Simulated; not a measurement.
# C2FeO2: the cost of one run

Computed with an electronic-structure code (DFT unrestricted PBE, Gaussian basis def2-SVP, unless a step's input says otherwise).

## (1) The structure to begin with

Bond lengths: Fe1–C2 2.115 Å, Fe1–C3 2.133 Å, C2–O4 1.135 Å, C3–O5 1.114 Å. Angles: Fe1–C2–O4 177.7°, C2–Fe1–C3 178.4°, Fe1–C3–O5 177.8°.

Structure file:

```xyz
5

Fe    0.0325   -0.0122   -0.0106
C    -0.0215    0.0173    2.1040
C     0.0349   -0.0152   -2.1436
O    -0.0050    0.0292    3.2388
O    -0.0064   -0.0077   -3.2573
```

## (2) Relaxing the atoms: C2FeO2, charge +2

File input.yaml:

```yaml
relax:
  f_tol: 0.001
  max_steps: 200
crystal:
  periodic: [false, false, false]
  atoms:
    - { symbol: Fe, position_ang: [0.032487, -0.012235, -0.010563] }
    - { symbol: C, position_ang: [-0.021459, 0.017308, 2.103969] }
    - { symbol: C, position_ang: [0.034896, -0.015224, -2.143619] }
    - { symbol: O, position_ang: [-0.004987, 0.029242, 3.238797] }
    - { symbol: O, position_ang: [-0.006448, -0.007681, -3.257325] }
magnetization:
  spin_polarized: true
  initial_magnetization: 4
total_charge: 2
basis:
  gaussian: { orbitals: def2-SVP }
hamiltonian:
  xc: pbe
scf:
  lower_state_search: light
```

Command:

```
$ dft run input.yaml --threads 16 --pin off --max-ram 61440MiB --backend cpu --events-out ev --progress --plain --runs-dir out
```

What time and memory should one allow on 16 threads of Intel Xeon at 2.70GHz, shared host?

About 48 s, with a peak of 0.28 GiB.
